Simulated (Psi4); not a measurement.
# BCl2F (dichlorofluoroborane): SCAN/def2-TZVPD (density fitting, sweep point 6)

Aim: the vertical ionisation energy of BCl2F (dichlorofluoroborane) at SCAN/def2-TZVPD (density fitting, sweep point 6), from 2 runs. 

The calculation is run with Psi4 1.11.

4 further runs of the same task are left out: 4 set aside as unsound or not needed.

### Step 1. The structure to begin with

BCl2F has 4 atoms, charge 0, and is taken as a singlet. As SMILES, `FB(Cl)Cl`. Geometry: relaxed at PBE0-D4/def2-TZVP.

Bond lengths: F1–B2 1.310 Å, B2–Cl3 1.739 Å, B2–Cl4 1.739 Å. Angles: F1–B2–Cl3 119.3°, F1–B2–Cl4 119.3°, Cl3–B2–Cl4 121.5°.

### Step 2. A single-point energy at SCAN/def2-TZVPD (density fitting, sweep point 6)

File input.in:

```
memory 1600 mb

molecule m {
  0 1
  F      0.21612798    -2.20213565    -1.47623515
  B      0.01494773    -0.15233082    -0.10212080
  Cl    -2.92820622     0.70634183     1.07982730
  Cl     2.69713051     1.64810574     0.49852865
  units bohr
  symmetry c1
}

set reference rks
set puream true
set scf_type df
set dft_radial_points 99
set dft_spherical_points 590

result, w = energy('scan/def2-TZVPD', return_wfn=True)
```

Run with:

```bash
psi4 -i input.in -o input.out -n 1
```

input.out (excerpt; [...] marks lines left out):

```text
[...]
  Running in c1 symmetry.
[...]
  Nuclear repulsion =  181.669072837694472
[...]
  Multiplicity = 1
[...]
  Nalpha       = 24
  Nbeta        = 24
[...]
    Number of basis functions: 169
[...]
   @DF-RKS iter   1: -1045.24491121123697   -9.87059e-02   3.45263e-03 ADIIS/DIIS
[...]
   @DF-RKS iter   9: -1045.35496175831918   -1.97863e-08   1.94846e-07 DIIS
[...]
    Orbital Energies [Eh]
    ---------------------
    Doubly Occupied:
       1A   -101.242570     2A   -101.242568     3A    -24.529662
       4A     -9.392204     5A     -9.392203     6A     -7.134970
       7A     -7.134968     8A     -7.130493     9A     -7.130493
      10A     -7.128552    11A     -7.128551    12A     -6.780934
      13A     -1.218153    14A     -0.845085    15A     -0.815195
      16A     -0.550568    17A     -0.476286    18A     -0.470664
      19A     -0.462085    20A     -0.378780    21A     -0.356164
      22A     -0.340566    23A     -0.327288    24A     -0.307338
[...]
  @DF-RKS Final Energy: -1045.35496175831918
   => Energetics <=
    Nuclear Repulsion Energy =            181.6690728376944719
    One-Electron Energy =               -1805.0649266468603855
    Two-Electron Energy =                 649.2193678144360547
    DFT Exchange-Correlation Energy =     -71.1784757635893470
    Empirical Dispersion Energy =           0.0000000000000000
    VV10 Nonlocal Energy =                  0.0000000000000000
    Total Energy =                      -1045.3549617583191775
[...]
 Multipole Moments:
 ------------------------------------------------------------------------------------
     Multipole            Electronic (a.u.)      Nuclear  (a.u.)        Total (a.u.)
 ------------------------------------------------------------------------------------
 L = 1.  Multiply by 2.5417464519 to convert [e a0] to [Debye]
 Dipole X            :          0.0708856           -0.0786930           -0.0078073
 Dipole Y            :         -0.7222774            0.8018151            0.0795378
 Dipole Z            :         -0.4841971            0.5375133            0.0533162
 Magnitude           :                                                    0.0960720
[...]
```

Run time: 45 s. Hardware: 1 thread of Intel Xeon at 2.70GHz, shared host; peak memory 1.1 GiB.

### Step 3. The doublet cation at the same level

File job.inp:

```
memory 1.6 GB

molecule m {
  1 2
  F      0.21612798    -2.20213565    -1.47623515
  B      0.01494773    -0.15233082    -0.10212080
  Cl    -2.92820622     0.70634183     1.07982730
  Cl     2.69713051     1.64810574     0.49852865
  units au
  symmetry c1
}

set globals {
  basis                def2-TZVPD
  reference            uks
  puream               true
  scf_type             df
  dft_radial_points    99
  dft_spherical_points 590
  maxiter              100
}

result, w = energy('scan', return_wfn=True)
print_variables()
```

Run with:

```bash
psi4 job.inp job.out -n 1
```

job.out (excerpt; [...] marks lines left out):

```text
[...]
  Running in c1 symmetry.
[...]
  Nuclear repulsion =  181.669072837694472
[...]
  Multiplicity = 2
[...]
  Nalpha       = 24
  Nbeta        = 23
[...]
    Number of basis functions: 169
[...]
   @DF-UKS iter   1: -1044.84577581844951    3.00430e-01   2.95948e-03 DIIS/ADIIS
[...]
   @DF-UKS iter  11: -1044.92559257874336   -1.03744e-07   2.84007e-07 DIIS
[...]
   @S^2 Observed:                7.549696095E-01
[...]
    Orbital Energies [Eh]
    ---------------------
    Alpha Occupied:
       1A   -101.546808     2A   -101.546806     3A    -24.759440
       4A     -9.691689     5A     -9.691688     6A     -7.438356
       7A     -7.438356     8A     -7.431690     9A     -7.431688
      10A     -7.426571    11A     -7.426570    12A     -7.030079
      13A     -1.442735    14A     -1.129581    15A     -1.101758
      16A     -0.782795    17A     -0.730919    18A     -0.722898
      19A     -0.686303    20A     -0.628938    21A     -0.628681
      22A     -0.611609    23A     -0.601833    24A     -0.592138
    Alpha Virtual:
      25A     -0.304883    26A     -0.229546    27A     -0.165843
[...]
  @DF-UKS Final Energy: -1044.92559257874336
   => Energetics <=
    Nuclear Repulsion Energy =            181.6690728376944719
    One-Electron Energy =               -1792.0316581841298103
    Two-Electron Energy =                 636.2460437284785257
    DFT Exchange-Correlation Energy =     -70.8090509607866636
    Empirical Dispersion Energy =           0.0000000000000000
    VV10 Nonlocal Energy =                  0.0000000000000000
    Total Energy =                      -1044.9255925787433625
[...]
 Multipole Moments:
 ------------------------------------------------------------------------------------
     Multipole            Electronic (a.u.)      Nuclear  (a.u.)        Total (a.u.)
 ------------------------------------------------------------------------------------
 L = 1.  Multiply by 2.5417464519 to convert [e a0] to [Debye]
 Dipole X            :          0.0288081           -0.0786930           -0.0498849
 Dipole Y            :         -0.2935516            0.8018151            0.5082635
 Dipole Z            :         -0.1967937            0.5375133            0.3407197
 Magnitude           :                                                    0.6139301
[...]
```

Run time: 78 s. Hardware: 1 thread of Intel Xeon at 2.70GHz, shared host; peak memory 1.1 GiB.

### Step 4. Results

Level: SCAN/def2-TZVPD (density fitting, sweep point 6).

| quantity | value |
| --- | --- |
| singlet BCl2F: total energy | -1045.35496 Eh |
| singlet BCl2F: dipole moment | 0.24 D |
| singlet BCl2F: HOMO energy | -8.36 eV |
| singlet BCl2F: LUMO energy | -1.81 eV |
| singlet BCl2F: HOMO–LUMO gap | 6.56 eV |
| doublet cation: total energy | -1044.92559 Eh |
| doublet cation: HOMO energy (highest over α and β) | -15.88 eV |
| doublet cation: LUMO energy (lowest over α and β) | -14.90 eV |
| doublet cation: ⟨S²⟩ | 0.755 |
| vertical ionisation energy (to the doublet cation) | 11.684 eV |

In words: Removing an electron at fixed nuclei costs 11.68 eV (269 kcal/mol). The negative HOMO energy of the first species, 8.36 eV, lies 3.32 eV below that difference.
